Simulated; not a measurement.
# A Ti vacancy in rutile TiO2, 71 atoms, charge −4, part 3 of 4

PAW.

### Step 4. Elastic band between the two sites

Contents of in.yaml:

```yaml
crystal:
  lattice:
    - [9.182828, 0.000000, 0.000000]
    - [0.000000, 9.182828, 0.000000]
    - [0.000000, 0.000000, 8.816612]
  atoms:
    - { symbol: Ti, position: [0.999665, 0.999501, 0.994790] }
    - { symbol: Ti, position: [0.999794, 0.999760, 0.327653] }
    - { symbol: Ti, position: [0.000049, 0.999938, 0.661058] }
    - { symbol: Ti, position: [0.000237, 0.500001, 0.000553] }
    - { symbol: Ti, position: [0.999852, 0.499798, 0.334330] }
    - { symbol: Ti, position: [0.999640, 0.499478, 0.668042] }
    - { symbol: Ti, position: [0.500253, 0.000183, 0.000507] }
    - { symbol: Ti, position: [0.499892, 0.999770, 0.334289] }
    - { symbol: Ti, position: [0.499539, 0.999305, 0.667987] }
    - { symbol: Ti, position: [0.499544, 0.499236, 0.012636] }
    - { symbol: Ti, position: [0.500219, 0.499999, 0.655639] }
    - { symbol: Ti, position: [0.255371, 0.255242, 0.172675] }
    - { symbol: Ti, position: [0.256006, 0.255857, 0.495966] }
    - { symbol: Ti, position: [0.246179, 0.245907, 0.834193] }
    - { symbol: Ti, position: [0.255911, 0.744664, 0.167155] }
    - { symbol: Ti, position: [0.254924, 0.743858, 0.500253] }
    - { symbol: Ti, position: [0.255176, 0.744490, 0.833778] }
    - { symbol: Ti, position: [0.744886, 0.255707, 0.167116] }
    - { symbol: Ti, position: [0.744000, 0.254792, 0.500228] }
    - { symbol: Ti, position: [0.744740, 0.254928, 0.833576] }
    - { symbol: Ti, position: [0.743911, 0.743795, 0.170185] }
    - { symbol: Ti, position: [0.744219, 0.744059, 0.493619] }
    - { symbol: Ti, position: [0.753656, 0.753405, 0.832252] }
    - { symbol: O, position: [0.152288, 0.152193, 0.998887] }
    - { symbol: O, position: [0.151270, 0.151267, 0.334046] }
    - { symbol: O, position: [0.152405, 0.152322, 0.668649] }
    - { symbol: O, position: [0.145894, 0.654757, 0.998521] }
    - { symbol: O, position: [0.150593, 0.651820, 0.333763] }
    - { symbol: O, position: [0.145778, 0.654922, 0.669280] }
    - { symbol: O, position: [0.654750, 0.145896, 0.998536] }
    - { symbol: O, position: [0.651932, 0.150506, 0.333729] }
    - { symbol: O, position: [0.654928, 0.145775, 0.669295] }
    - { symbol: O, position: [0.652641, 0.652632, 0.999826] }
    - { symbol: O, position: [0.657413, 0.657333, 0.333269] }
    - { symbol: O, position: [0.652937, 0.652848, 0.667786] }
    - { symbol: O, position: [0.346875, 0.346821, 0.999938] }
    - { symbol: O, position: [0.342347, 0.342244, 0.333780] }
    - { symbol: O, position: [0.347014, 0.346962, 0.667868] }
    - { symbol: O, position: [0.344887, 0.853849, 0.998535] }
    - { symbol: O, position: [0.347880, 0.849129, 0.333991] }
    - { symbol: O, position: [0.344832, 0.853932, 0.669321] }
    - { symbol: O, position: [0.853846, 0.344919, 0.998555] }
    - { symbol: O, position: [0.849215, 0.347770, 0.333974] }
    - { symbol: O, position: [0.853942, 0.344848, 0.669296] }
    - { symbol: O, position: [0.847190, 0.847084, 0.999203] }
    - { symbol: O, position: [0.848443, 0.848456, 0.334242] }
    - { symbol: O, position: [0.847687, 0.847662, 0.668972] }
    - { symbol: O, position: [0.098102, 0.403508, 0.167582] }
    - { symbol: O, position: [0.098301, 0.403734, 0.500739] }
    - { symbol: O, position: [0.100101, 0.404754, 0.834169] }
    - { symbol: O, position: [0.096900, 0.902691, 0.166585] }
    - { symbol: O, position: [0.097125, 0.902724, 0.501473] }
    - { symbol: O, position: [0.097352, 0.902321, 0.834358] }
    - { symbol: O, position: [0.606665, 0.393062, 0.147738] }
    - { symbol: O, position: [0.606719, 0.393015, 0.520544] }
    - { symbol: O, position: [0.599839, 0.399904, 0.834079] }
    - { symbol: O, position: [0.596185, 0.901607, 0.167612] }
    - { symbol: O, position: [0.596006, 0.901384, 0.500794] }
    - { symbol: O, position: [0.594964, 0.899615, 0.834192] }
    - { symbol: O, position: [0.403585, 0.098051, 0.167602] }
    - { symbol: O, position: [0.403823, 0.098253, 0.500732] }
    - { symbol: O, position: [0.404835, 0.100065, 0.834149] }
    - { symbol: O, position: [0.393137, 0.606579, 0.147759] }
    - { symbol: O, position: [0.393097, 0.606689, 0.520542] }
    - { symbol: O, position: [0.399871, 0.599840, 0.834066] }
    - { symbol: O, position: [0.902684, 0.096920, 0.166544] }
    - { symbol: O, position: [0.902714, 0.097124, 0.501513] }
    - { symbol: O, position: [0.902285, 0.097429, 0.834416] }
    - { symbol: O, position: [0.901643, 0.596102, 0.167636] }
    - { symbol: O, position: [0.901451, 0.595945, 0.500775] }
    - { symbol: O, position: [0.899654, 0.594892, 0.834177] }
  symmetry: { detect: false }
kpoints:
  mp_grid: { grid: [1, 1, 1], shift: [0.25, 0.25, 0.25] }
hamiltonian:
  xc: pbesol
total_charge: -4
scf:
  occupations: { method: fermi_dirac, width: 0.01 }
neb:
  images: 5
  f_tol: 0.06
  max_iterations: 90
  relax_end_points: true
  final_atoms:
    - { symbol: Ti, position: [0.999665, 0.999501, 0.994790] }
    - { symbol: Ti, position: [0.999794, 0.999760, 0.327653] }
    - { symbol: Ti, position: [0.000049, 0.999938, 0.661058] }
    - { symbol: Ti, position: [0.000237, 0.500001, 0.000553] }
    - { symbol: Ti, position: [0.999852, 0.499798, 0.334330] }
    - { symbol: Ti, position: [0.999640, 0.499478, 0.668042] }
    - { symbol: Ti, position: [0.500253, 0.000183, 0.000507] }
    - { symbol: Ti, position: [0.499892, 0.999770, 0.334289] }
    - { symbol: Ti, position: [0.499539, 0.999305, 0.667987] }
    - { symbol: Ti, position: [0.499544, 0.499236, 0.012636] }
    - { symbol: Ti, position: [0.500219, 0.499999, 0.655639] }
    - { symbol: Ti, position: [0.500000, 0.500000, 0.333330] }
    - { symbol: Ti, position: [0.256006, 0.255857, 0.495966] }
    - { symbol: Ti, position: [0.246179, 0.245907, 0.834193] }
    - { symbol: Ti, position: [0.255911, 0.744664, 0.167155] }
    - { symbol: Ti, position: [0.254924, 0.743858, 0.500253] }
    - { symbol: Ti, position: [0.255176, 0.744490, 0.833778] }
    - { symbol: Ti, position: [0.744886, 0.255707, 0.167116] }
    - { symbol: Ti, position: [0.744000, 0.254792, 0.500228] }
    - { symbol: Ti, position: [0.744740, 0.254928, 0.833576] }
    - { symbol: Ti, position: [0.743911, 0.743795, 0.170185] }
    - { symbol: Ti, position: [0.744219, 0.744059, 0.493619] }
    - { symbol: Ti, position: [0.753656, 0.753405, 0.832252] }
    - { symbol: O, position: [0.152288, 0.152193, 0.998887] }
    - { symbol: O, position: [0.151270, 0.151267, 0.334046] }
    - { symbol: O, position: [0.152405, 0.152322, 0.668649] }
    - { symbol: O, position: [0.145894, 0.654757, 0.998521] }
    - { symbol: O, position: [0.150593, 0.651820, 0.333763] }
    - { symbol: O, position: [0.145778, 0.654922, 0.669280] }
    - { symbol: O, position: [0.654750, 0.145896, 0.998536] }
    - { symbol: O, position: [0.651932, 0.150506, 0.333729] }
    - { symbol: O, position: [0.654928, 0.145775, 0.669295] }
    - { symbol: O, position: [0.652641, 0.652632, 0.999826] }
    - { symbol: O, position: [0.657413, 0.657333, 0.333269] }
    - { symbol: O, position: [0.652937, 0.652848, 0.667786] }
    - { symbol: O, position: [0.346875, 0.346821, 0.999938] }
    - { symbol: O, position: [0.342347, 0.342244, 0.333780] }
    - { symbol: O, position: [0.347014, 0.346962, 0.667868] }
    - { symbol: O, position: [0.344887, 0.853849, 0.998535] }
    - { symbol: O, position: [0.347880, 0.849129, 0.333991] }
    - { symbol: O, position: [0.344832, 0.853932, 0.669321] }
    - { symbol: O, position: [0.853846, 0.344919, 0.998555] }
    - { symbol: O, position: [0.849215, 0.347770, 0.333974] }
    - { symbol: O, position: [0.853942, 0.344848, 0.669296] }
    - { symbol: O, position: [0.847190, 0.847084, 0.999203] }
    - { symbol: O, position: [0.848443, 0.848456, 0.334242] }
    - { symbol: O, position: [0.847687, 0.847662, 0.668972] }
    - { symbol: O, position: [0.098102, 0.403508, 0.167582] }
    - { symbol: O, position: [0.098301, 0.403734, 0.500739] }
    - { symbol: O, position: [0.100101, 0.404754, 0.834169] }
    - { symbol: O, position: [0.096900, 0.902691, 0.166585] }
    - { symbol: O, position: [0.097125, 0.902724, 0.501473] }
    - { symbol: O, position: [0.097352, 0.902321, 0.834358] }
    - { symbol: O, position: [0.606665, 0.393062, 0.147738] }
    - { symbol: O, position: [0.606719, 0.393015, 0.520544] }
    - { symbol: O, position: [0.599839, 0.399904, 0.834079] }
    - { symbol: O, position: [0.596185, 0.901607, 0.167612] }
    - { symbol: O, position: [0.596006, 0.901384, 0.500794] }
    - { symbol: O, position: [0.594964, 0.899615, 0.834192] }
    - { symbol: O, position: [0.403585, 0.098051, 0.167602] }
    - { symbol: O, position: [0.403823, 0.098253, 0.500732] }
    - { symbol: O, position: [0.404835, 0.100065, 0.834149] }
    - { symbol: O, position: [0.393137, 0.606579, 0.147759] }
    - { symbol: O, position: [0.393097, 0.606689, 0.520542] }
    - { symbol: O, position: [0.399871, 0.599840, 0.834066] }
    - { symbol: O, position: [0.902684, 0.096920, 0.166544] }
    - { symbol: O, position: [0.902714, 0.097124, 0.501513] }
    - { symbol: O, position: [0.902285, 0.097429, 0.834416] }
    - { symbol: O, position: [0.901643, 0.596102, 0.167636] }
    - { symbol: O, position: [0.901451, 0.595945, 0.500775] }
    - { symbol: O, position: [0.899654, 0.594892, 0.834177] }
```

Started as:

```
$ dft run in.yaml --threads 4 --pin off --max-ram 42750MiB --runs-dir r --events-out ev --progress --plain --backend cuda --devices 0, --max-vram 37GiB
```

What it wrote:

```text
Pseudopotentials: kind: paw
Functional definition: PBEsol
  exchange = pbesol_x
  correlation = pbesol_c
parallel-image band execution: 3 concurrent image workers
NEB image 0
Crystal: 71 atoms, lattice volume = 743.455 Å³
Basis set: ecut = 420 eV, 14577 PW (Γ), exchange–correlation on 128×128×120 points (8 copies of the dense FFT grid, shifted against one another)
Bands: 355, of which v1, the nominal top of the filled ones, is band 284 counted from 1 (283 counted from 0)
Symmetry: 1 space group operations
k-points: 1
Non-local potential: Ti, projectors of the file, l = 0: 3, l = 1: 2, l = 2: 3, l = 3: 1
Non-local potential: O, projectors of the file, l = 0: 2, l = 1: 2, l = 2: 1
PAW form: soft (Blöchl's): semilocal exchange-correlation on the pseudo side does not see the compensation charge
PAW frozen core: Ti, regenerated for the run's functional, and the local potential with it (the file was generated under x = pbe(κ = 0.804, μ = 0.2195149727645171), c = pbe(β = 0.06672455060314922))
PAW frozen core: O, regenerated for the run's functional, and the local potential with it (the file was generated under x = pbe(κ = 0.804, μ = 0.2195149727645171), c = pbe(β = 0.06672455060314922))
PAW one-centre angular grid: Ti, 590 points (default); XC on 64 Gauss nodes
PAW one-centre angular grid: O, 110 points (default); XC on 64 Gauss nodes
Initial density: superposition of atomic densities (neutral atoms scaled as one to the charged cell's electrons: chi_scale 0, normalization atom), corrected by the library's trained network
Initial wavefunctions: pseudopotential atomic-orbital guess
Functional: x = pbesol(κ = 0.804, μ = 0.12345679012345678), c = pbesol(β = 0.046)
SCF iter   1: F=—  HF=-83874.327516 eV  |F-HF|=—  |Δ(HF+E_count)|=         —  Δρ=2.41e-2  dr2=3.28e0  ethr=1.77e-3  ⟨swp⟩=4.0  Hψ=1292  notcnv=0  defer=25
preconditioner: auto → Resta (q_TF=auto, 2.609 Å⁻¹)  ε∞=8.6  [insulator: Δε(μ)=2.157 eV  Ē_g=9.709 eV  σ=0.010 eV  W_gap=1.00  n_scr=234 (ndim 8)  ℏωp=26.7 eV  f_vac=0.025  D(μ)=0.00/eV (n_scr^D=0)  ε∞_Penn≈8.6]
SCF iter   2: F=—  HF=-83873.289473 eV  |F-HF|=—  |Δ(HF+E_count)|=    1.04e0  Δρ=8.32e-3  dr2=5.38e-1  ethr=5.77e-4  ⟨swp⟩=2.0  Hψ=560  notcnv=0  defer=64
[... 9 lines of SCF cycles left out ...]
SCF iter  12: F=—  HF=-83873.151824 eV  |F-HF|=—  |Δ(HF+E_count)|=   2.32e-7  Δρ=7.40e-6  dr2=4.33e-7  ethr=1.51e-10  ⟨swp⟩=2.0  Hψ=480  notcnv=0  defer=64
SCF iter  13: F=-83873.151824 eV  HF=-83873.151824 eV  |F-HF|=2.33e-9  |Δ(HF+E_count)|=   4.85e-8  Δρ=2.31e-6  dr2=6.57e-8  ethr=1.76e-11  ⟨swp⟩=3.0  Hψ=1265  notcnv=0
SCF 1 converged in 13 iterations: F = -83873.151824 eV  dr2 = 6.57e-8
NSCF: frozen V_eff on 1 k-points
NEB image 6
[... 7 lines left out ...]
NSCF: frozen V_eff on 1 k-points
NEB end point (image 0): max|allowed force component| = 2.023e-2 eV/Å (the criterion of neb.relax_end_points is 1.200e-2)
NEB end point (image 6): max|allowed force component| = 4.858e0 eV/Å (the criterion of neb.relax_end_points is 1.200e-2)
NEB image 0, for its relaxation
[... 2 lines left out ...]
[... from here the SCF cycle lines were not kept, up to the last twenty ...]
[... 1 line left out ...]
NEB image 0, for its relaxation
NEB image 0, for its relaxation
NEB image 0, for its relaxation
[... 1 line left out ...]
NEB image 0, for its relaxation
NEB image 0
NSCF: frozen V_eff on 1 k-points
NEB end point (image 0): relaxed in 27 SCF iterations, 0.000371 eV lower, largest move of an atom 0.004 Å; not tested for a saddle point
NEB image 6, for its relaxation
[... 1 line left out ...]
NEB image 6, for its relaxation
[... 1 line left out ...]
NEB image 6, for its relaxation
[... 1 line left out ...]
NEB image 6, for its relaxation
[... 1 line left out ...]
NEB image 6, for its relaxation
[... 1 line left out ...]
NEB image 6, for its relaxation
[... 1 line left out ...]
NEB image 6, for its relaxation
[... 1 line left out ...]
NEB image 6, for its relaxation
[... 1 line left out ...]
NEB image 6, for its relaxation
[... 1 line left out ...]
NEB image 6, for its relaxation
NEB image 6
NSCF: frozen V_eff on 1 k-points
NEB end point (image 6): relaxed in 94 SCF iterations, 7.037445 eV lower, largest move of an atom 0.242 Å; not tested for a saddle point
NEB image 1
[... 1 line left out ...]
NEB image 2
[... 1 line left out ...]
NEB image 3
[... 2 lines left out ...]
NEB image 4
[... 1 line left out ...]
NEB image 5
[... from here on, the SCF cycles and remarks between the steps are left out, and one step in 2 is shown ...]
NEB iter   1: max|band force component| = 3.787e2 eV/Å  barrier→ = 76.0082 eV  barrier← = 75.9845 eV  Δτ_max = 0.2000 Å  (137 SCF iters)
NEB iter   2: max|band force component| = 4.403e1 eV/Å  barrier→ = 11.4482 eV  barrier← = 11.4244 eV  Δτ_max = 0.1518 Å  (65 SCF iters)
NEB iter   4: max|band force component| = 1.278e1 eV/Å  barrier→ = 4.0885 eV  barrier← = 4.0648 eV  Δτ_max = 0.1733 Å  (57 SCF iters)
NEB iter   6: max|band force component| = 5.851e0 eV/Å  barrier→ = 3.0108 eV  barrier← = 2.9870 eV  Δτ_max = 0.1351 Å  (52 SCF iters)
NEB iter   8: max|band force component| = 3.656e0 eV/Å  barrier→ = 4.0208 eV  barrier← = 3.9971 eV  Δτ_max = 0.1021 Å  (59 SCF iters)
NEB iter  10: max|band force component| = 1.095e0 eV/Å  barrier→ = 2.3606 eV  barrier← = 2.3369 eV  Δτ_max = 0.0440 Å  (52 SCF iters)
NEB iter  12: max|band force component| = 2.934e-1 eV/Å  barrier→ = 2.3642 eV  barrier← = 2.3405 eV  CI = image 4  Δτ_max = 0.0272 Å  (48 SCF iters)
NEB iter  14: max|band force component| = 1.228e-1 eV/Å  barrier→ = 2.3383 eV  barrier← = 2.3146 eV  CI = image 4  Δτ_max = 0.0226 Å  (43 SCF iters)
NEB iter  16: max|band force component| = 9.218e-2 eV/Å  barrier→ = 2.3283 eV  barrier← = 2.3046 eV  CI = image 4  Δτ_max = 0.0110 Å  (41 SCF iters)
NEB iter  18: max|band force component| = 8.658e-2 eV/Å  barrier→ = 2.3240 eV  barrier← = 2.3002 eV  CI = image 4  Δτ_max = 0.0055 Å  (37 SCF iters)
NEB iter  20: max|band force component| = 6.386e-2 eV/Å  barrier→ = 2.3215 eV  barrier← = 2.2977 eV  CI = image 4  Δτ_max = 0.0055 Å  (35 SCF iters)
NEB iter  22: max|band force component| = 1.237e-1 eV/Å  barrier→ = 2.3197 eV  barrier← = 2.2960 eV  CI = image 4  Δτ_max = 0.0111 Å  (32 SCF iters)
NEB iter  24: max|band force component| = 2.497e-1 eV/Å  barrier→ = 2.3190 eV  barrier← = 2.2952 eV  CI = image 4  Δτ_max = 0.0220 Å  (35 SCF iters)
NEB iter  26: max|band force component| = 5.472e-1 eV/Å  barrier→ = 2.3187 eV  barrier← = 2.2950 eV  CI = image 4  Δτ_max = 0.0881 Å  (35 SCF iters)
NEB iter  28: max|band force component| = 5.125e-1 eV/Å  barrier→ = 2.3186 eV  barrier← = 2.2949 eV  CI = image 4  Δτ_max = 0.0976 Å  (38 SCF iters)
NEB iter  30: max|band force component| = 2.585e-1 eV/Å  barrier→ = 2.3186 eV  barrier← = 2.2949 eV  CI = image 4  Δτ_max = 0.0782 Å  (35 SCF iters)
NEB iter  32: max|band force component| = 7.105e-1 eV/Å  barrier→ = 2.3185 eV  barrier← = 2.2948 eV  CI = image 4  Δτ_max = 0.0193 Å  (41 SCF iters)
NEB iter  34: max|band force component| = 9.019e-2 eV/Å  barrier→ = 2.3185 eV  barrier← = 2.2948 eV  CI = image 4  Δτ_max = 0.0176 Å  (36 SCF iters)
NEB iter  36: max|band force component| = 7.932e-2 eV/Å  barrier→ = 2.3185 eV  barrier← = 2.2948 eV  CI = image 4  Δτ_max = 0.0088 Å  (30 SCF iters)
NEB iter  38: max|band force component| = 5.638e-2 eV/Å  barrier→ = 2.3185 eV  barrier← = 2.2948 eV  CI = image 4  CI's point: of a kind that is not told: the force calls were inconclusive, a negative curvature could not be distinguished from the path's own, the only one lies far off the path, or fixed occupations may fill a level only in part  Δτ_max = 0.0000 Å  (465 SCF iters)
SCF converged after 3 iterations
Free energy (F): -83870.833678 eV
Harris-Foulkes:  -83870.833678 eV  (|F-HF|=3.64e-8)
Internal energy: -83870.833678 eV  (E = F + TS)
E sigma→0 (E₀):  -83870.833678 eV
Fermi energy:    9.697503 eV
--- Per-component energies (eV) ---
  E_band       = -4609.042200
  E_kinetic    = 14754.710498
  E_local      = -37485.868442  (includes V_loc(G=0)·N_el)
  E_nonlocal   = 2424.984297
  E_hartree    = 14313.382054
  E_xc         = -5786.133048
  E_vxc        = -7368.344280  (∫ρ·V_xc dr)
  E_paw        = -30786.711950  (= ΣΔE_a)
  E_vpaw       = -5561.411188  (= ΣTr[D̂ρ^β])
  E_aug_tail   = 0.120160  (compensation charges beyond the density's cutoff)
  E_ewald      = -41310.216905
  E_core_change = 4.899659  (= ΣΔE_core)
  E_smearing   = -0.000000  (= −TS)
  E_closure    = 0.000000  (closes the sum)
  E_deformation_potential = -74.036676  (in the stress; not in F)
  Σ components = -83870.833678   (vs F -83870.833678, Δ=0.00e0)
--- Forces (eV/Å), atoms counted from 1 ---
  atom   1  Ti     0.00024446     0.00023130    -0.00036475
  atom   2  Ti     0.00039306     0.00042018     0.00015333
[... 6 atoms left out ...]
  atom   9  Ti    -0.00055949    -0.00055670     0.00012601
  atom  10  Ti     0.00016616     0.00016757     0.00006925
  atom  11  Ti     0.00002536     0.00001688    -0.00016458
[... 3 atoms left out ...]
  atom  15  Ti     0.00052583     0.00085146     0.00028418
[... 1 atom left out ...]
  atom  17  Ti    -0.00039968    -0.00098797     0.00029093
  atom  18  Ti     0.00084768     0.00054257     0.00034624
[... 1 atom left out ...]
  atom  20  Ti    -0.00096771    -0.00041392     0.00035422
  atom  21  Ti     0.00078978     0.00077528    -0.00070090
  atom  22  Ti    -0.00025543    -0.00030283    -0.00094262
  atom  23  Ti    -0.00014611    -0.00018683    -0.00085859
[... 4 atoms left out ...]
  atom  28  O     -0.00015680    -0.00022791     0.00004760
[... 5 atoms left out ...]
  atom  34  O     -0.00009355    -0.00008583     0.00037413
[... 2 atoms left out ...]
  atom  37  O      0.00015372     0.00040621    -0.00033317
[... 16 atoms left out ...]
  atom  54  O     -0.00033160    -0.00007009    -0.00006714
  atom  55  O      0.00003056     0.00004076    -0.00003526
[... 7 atoms left out ...]
  atom  63  O     -0.00011630    -0.00036296    -0.00000495
  atom  64  O      0.00004893     0.00005383     0.00004529
[... 7 atoms left out ...]
  max |Σ_I F_I| component: 1.40e-5 eV/Å
--- Band table (eV) ---
[... 1 line left out ...]
--- NEB band (7 images, 38 band iterations, 2101 SCF iterations, 121 more in tests of the images' electronic states and relaxations of end points) ---
  forward barrier  = 2.318517 eV
  backward barrier = 2.294793 eV
  lagrangian_above_aufbau_ev (what the smearing adds, to first order; not taken off the barriers): saddle image -0.000000 eV, end points -0.000000 and -0.000000 eV
  climbing image's point = of a kind that is not told: the force calls were inconclusive, a negative curvature could not be distinguished from the path's own, the only one lies far off the path, or fixed occupations may fill a level only in part (lowest curvatures found: -4.02 and 0.84 eV/Å²)
  energies are F+E_penalty+E_count in eV, relative to image 0
  image     s (Å)  Δ vs image 0  max|band force component| (eV/Å)
      0    0.0000      0.000000                                 —
      1    0.9100      0.992345                          5.638e-2
      2    1.8200      1.195350                          4.505e-2
      3    2.7302      1.634401                          1.027e-2
  *   4    3.6404      2.318517                          9.891e-4
      5    4.4502      0.599554                          3.427e-3
      6    5.2600      0.023724                                 —
  climbing-image geometry (image 4):
  cell:  # Å, volume = 743.4549 Å³
    - [9.182828, 0.0, 0.0]
    - [0.0, 9.182828, 0.0]
    - [0.0, 0.0, 8.816612]
  atoms:
    - { symbol: Ti, position: [1.0108532600663862, 1.01077356681041, 0.999098913208896] }
    - { symbol: Ti, position: [1.0011637376574538, 1.0010739398892994, 0.33471078860468906] }
[... 7 atoms left out ...]
    - { symbol: Ti, position: [0.5158601216162637, 0.515778673362952, -0.040149961425372964] }
    - { symbol: Ti, position: [0.491135875526409, 0.49105430074102185, 0.6338480073304393] }
[... 16 atoms left out ...]
    - { symbol: O, position: [0.1518647963622566, 0.651954991960218, 0.33011301440466795] }
[... 5 atoms left out ...]
    - { symbol: O, position: [0.6545674657931018, 0.6544876138425005, 0.33304870090862826] }
[... 2 atoms left out ...]
    - { symbol: O, position: [0.335344877401389, 0.33518487057778507, 0.36280352199251303] }
[... 16 atoms left out ...]
    - { symbol: O, position: [0.6096359062666289, 0.3989038876046293, 0.15359741360275048] }
    - { symbol: O, position: [0.5999078445484156, 0.3908985650305982, 0.49804089736806034] }
[... 7 atoms left out ...]
    - { symbol: O, position: [0.3989832657051264, 0.609567029917923, 0.1535830191373624] }
    - { symbol: O, position: [0.3909770256177548, 0.599796613652344, 0.49800403523032893] }
[... 7 atoms left out; the next input holds them all, rounded ...]
```

Run time: 2.4 min. Hardware: 1 × NVIDIA H100 80GB HBM3 with 4 threads of AMD EPYC 7R13, shared host; peak host memory 1.9 GiB.

The converged band, image by image:

```csv
image,path (Å),energy (eV),Ti12: x,y,z (Å)
0,0.00,0.000,2.345,2.344,1.524
1,0.91,0.992,2.921,2.617,1.566
2,1.82,1.195,3.688,2.895,1.606
3,2.73,1.634,3.620,3.620,1.729
4,3.64,2.319,4.001,4.000,2.100
5,4.45,0.600,4.324,4.323,2.650
6,5.26,0.024,4.533,4.531,2.939
```

At the highest image the nearest atoms to Ti12 are O37 at 1.70 Å, O54 at 1.79 Å, O63 at 1.79 Å, O36 at 2.13 Å, Ti10 at 2.67 Å.

The barrier read from these images is 2.32 eV, at the single k point (¼, ¼, ¼) in a cell of 71 atoms; the order of the top was left open.

[end of part 3 of 4]
